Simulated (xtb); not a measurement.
# doublet C2H7BO+: levels of theory compared

We compute a comparison of 3 runs (GFN2-xTB, GFN0-xTB, GFN1-xTB) of doublet C2H7BO+. 

The calculation is run with xtb 6.7.1.

11 further runs of the same task are left out: 11 set aside as unsound or not needed.

**1. The structure to begin with**

C2H7BO+ has 11 atoms, charge +1, and is taken as a doublet. As SMILES of the parent species, `BCCO`. Geometry: relaxed at PBE0-D4/def2-TZVP. This is one conformer, not always the lowest. That shape belongs to the parent species and isn't relaxed for this state.

Bond lengths: B1–C2 1.550 Å, C2–C3 1.515 Å, C3–O4 1.413 Å, B1–H5 1.199 Å, B1–H6 1.197 Å, C2–H7 1.107 Å, C2–H8 1.099 Å, C3–H9 1.099 Å, C3–H10 1.092 Å, O4–H11 0.961 Å. Some angles: B1–C2–C3 117.8°, C2–C3–O4 113.7°, B1–C2–H7 102.7°, B1–C2–H8 111.0°, C3–C2–H7 108.9°, C3–C2–H8 111.5°, C2–B1–H5 121.5°, C2–B1–H6 120.0°, C2–C3–H9 109.9°, C2–C3–H10 109.9°.

**2. Energy and forces at GFN2-xTB (run 1)**

The input, in.coord:

```
$coord angs
    -0.0671000     1.4123000    -0.9615000  B
    -0.4837000     0.1360000    -0.1866000  C
     0.6059000    -0.6531000     0.5111000  C
     0.1795000    -1.9150000     0.9836000  O
     1.0817000     1.6432000    -1.2171000  H
    -0.9044000     2.1673000    -1.3646000  H
    -0.9324000    -0.4946000    -0.9781000  H
    -1.3265000     0.3416000     0.4875000  H
     1.0334000    -0.0570000     1.3298000  H
     1.4197000    -0.8605000    -0.1875000  H
    -0.5407000    -1.7772000     1.6040000  H
$end
```

On the command line:

```console
$ xtb in.coord --gfn 2 --grad --json -c 1 --uhf 1 -P 1 > in.out
```

Log:

```text
* xtb version 6.7.1
[...]
          :  # basis functions                  23          :
[...]
          :  # electrons                        23          :
[...]
          :  Hamiltonian                  GFN2-xTB          :
[...]
          :  net charge                          1          :
          :  unpaired electrons                  1          :
[...]
   *** convergence criteria satisfied after 17 iterations ***
[...]
         ::                     SUMMARY                     ::
         :::::::::::::::::::::::::::::::::::::::::::::::::::::
         :: total energy             -12.599197205923 Eh    ::
         :: gradient norm              0.071169085783 Eh/a0 ::
         :: HOMO-LUMO gap              4.011285307209 eV    ::
         ::.................................................::
         :: SCC energy               -12.733551648870 Eh    ::
         :: -> isotropic ES            0.120073418407 Eh    ::
         :: -> anisotropic ES         -0.007794065054 Eh    ::
         :: -> anisotropic XC          0.004023524293 Eh    ::
         :: -> dispersion             -0.003233911508 Eh    ::
         :: repulsion energy           0.134354442947 Eh    ::
         :: add. restraining           0.000000000000 Eh    ::
         :: total charge               1.000000000000 e     ::
         :::::::::::::::::::::::::::::::::::::::::::::::::::::
[...]
        12        1.0181           -0.6328747             -17.2214 (HOMO)
        13                         -0.4854626             -13.2101 (LUMO)
[...]
          | TOTAL ENERGY              -12.599197205923 Eh   |
          | GRADIENT NORM               0.071169085783 Eh/α |
          | HOMO-LUMO GAP               4.011285307209 eV   |
           -------------------------------------------------
[...]
```

Standard error:

```text
normal termination of xtb
```

Wall time 0.047 s (1 thread of Intel Xeon Platinum 8375C at 2.90GHz (Ice Lake), shared host).

**3. Energy and forces at GFN0-xTB (run 2)**

The input, .CHRG:

```
1
```

The input, .UHF:

```
1
```

The input, geom.xyz:

```xyz
11

B     -0.06710     1.41230    -0.96150
C     -0.48370     0.13600    -0.18660
C      0.60590    -0.65310     0.51110
O      0.17950    -1.91500     0.98360
H      1.08170     1.64320    -1.21710
H     -0.90440     2.16730    -1.36460
H     -0.93240    -0.49460    -0.97810
H     -1.32650     0.34160     0.48750
H      1.03340    -0.05700     1.32980
H      1.41970    -0.86050    -0.18750
H     -0.54070    -1.77720     1.60400
```

On the command line:

```console
$ xtb geom.xyz --gfn 0 --grad --json > geom.out
```

Log:

```text
* xtb version 6.7.1
[...]
          :  # basis functions                  30          :
[...]
          :  # electrons                        23          :
[...]
 Zeroth order Hamiltonian       ...        0 min,  0.000 sec ( 11.834%)
[...]
         ::                     SUMMARY                     ::
         :::::::::::::::::::::::::::::::::::::::::::::::::::::
         :: total energy             -10.940924688587 Eh    ::
         :: gradient norm              0.056146176664 Eh/a0 ::
         :: HOMO-LUMO gap              4.486287897375 eV    ::
         ::.................................................::
         :: H0 energy                -12.405580719856 Eh    ::
         :: repulsion energy           0.148951480630 Eh    ::
         :: electrostat energy         1.342331034098 Eh    ::
         :: -> Gsolv                   0.000000000000 Eh    ::
         ::    -> Gsasa                0.000000000000 Eh    ::
         ::    -> Gshift               0.000000000000 Eh    ::
         :: dispersion energy         -0.001675658020 Eh    ::
         :: short-range corr.         -0.024950825440 Eh    ::
         :: add. restraining           0.000000000000 Eh    ::
         :: total charge               1.000000000000 e     ::
         :::::::::::::::::::::::::::::::::::::::::::::::::::::
[...]
        12        1.0000           -0.4160631             -11.3217 (HOMO)
        13                         -0.2511951              -6.8354 (LUMO)
[...]
          | TOTAL ENERGY              -10.940924688587 Eh   |
          | GRADIENT NORM               0.056146176664 Eh/α |
          | HOMO-LUMO GAP               4.486287897375 eV   |
           -------------------------------------------------
[...]
```

Standard error:

```text
normal termination of xtb
```

It took 0.043 s on 1 thread of Intel Xeon Platinum 8375C at 2.90GHz (Ice Lake), shared host.

**4. Energy and gradient at GFN1-xTB (run 3)**

The input, start.xyz:

```xyz
11

B     -0.067100     1.412300    -0.961500
C     -0.483700     0.136000    -0.186600
C      0.605900    -0.653100     0.511100
O      0.179500    -1.915000     0.983600
H      1.081700     1.643200    -1.217100
H     -0.904400     2.167300    -1.364600
H     -0.932400    -0.494600    -0.978100
H     -1.326500     0.341600     0.487500
H      1.033400    -0.057000     1.329800
H      1.419700    -0.860500    -0.187500
H     -0.540700    -1.777200     1.604000
```

On the command line:

```console
$ xtb start.xyz --grad --json --gfn1 --chrg 1 -u 1 > out.txt 2> xtb.err
```

Log:

```text
* xtb version 6.7.1
[...]
          :  # basis functions                  30          :
[...]
          :  # electrons                        23          :
[...]
          :  Hamiltonian                  GFN1-xTB          :
[...]
          :  net charge                          1          :
          :  unpaired electrons                  1          :
[...]
   *** convergence criteria satisfied after 16 iterations ***
[...]
         ::                     SUMMARY                     ::
         :::::::::::::::::::::::::::::::::::::::::::::::::::::
         :: total energy             -13.496211268437 Eh    ::
         :: gradient norm              0.087825923953 Eh/a0 ::
         :: HOMO-LUMO gap              4.497628529274 eV    ::
         ::.................................................::
         :: SCC energy               -13.635117647840 Eh    ::
         :: -> electrostatic           0.143443626932 Eh    ::
         :: repulsion energy           0.141626741513 Eh    ::
         :: dispersion energy         -0.002720362111 Eh    ::
         :: halogen bond corr.         0.000000000000 Eh    ::
         :: add. restraining           0.000000000000 Eh    ::
         :: total charge               1.000000000000 e     ::
         :::::::::::::::::::::::::::::::::::::::::::::::::::::
[...]
        12        1.0051           -0.6823685             -18.5682 (HOMO)
        13                         -0.5170837             -14.0706 (LUMO)
[...]
          | TOTAL ENERGY              -13.496211268437 Eh   |
          | GRADIENT NORM               0.087825923953 Eh/α |
          | HOMO-LUMO GAP               4.497628529274 eV   |
           -------------------------------------------------
[...]
```

Standard error:

```text
normal termination of xtb
```

Wall time 0.043 s (1 thread of Intel Xeon Platinum 8375C at 2.90GHz (Ice Lake), shared host).

**5. Overview of the runs**

```
run     level  energy (Eh)  HOMO energy (eV)  LUMO energy (eV)  dispersion energy (kJ/mol)  wall time
  1  GFN2-xTB   -12.599197            -17.22            -13.21                       -8.49    0.047 s
  2  GFN0-xTB   -10.940925            -11.32             -6.84                       -4.40    0.043 s
  3  GFN1-xTB   -13.496211            -18.57            -14.07                       -7.14    0.043 s
```

**6. Summary of results**

| quantity | value |
| --- | --- |
| run 3: total energy | -13.49621 Eh |
| run 3: HOMO energy (partly filled) | -18.57 eV |
| run 3: LUMO energy | -14.07 eV |
| run 3: dispersion energy | -7.14 kJ/mol |
| run 3: largest force on an atom | 2.740 eV/Å |

In words: Force-field and semi-empirical energies have zeros of their own, so their totals don't compare. All runs together took 0.13 s, the longest 0.047 s.
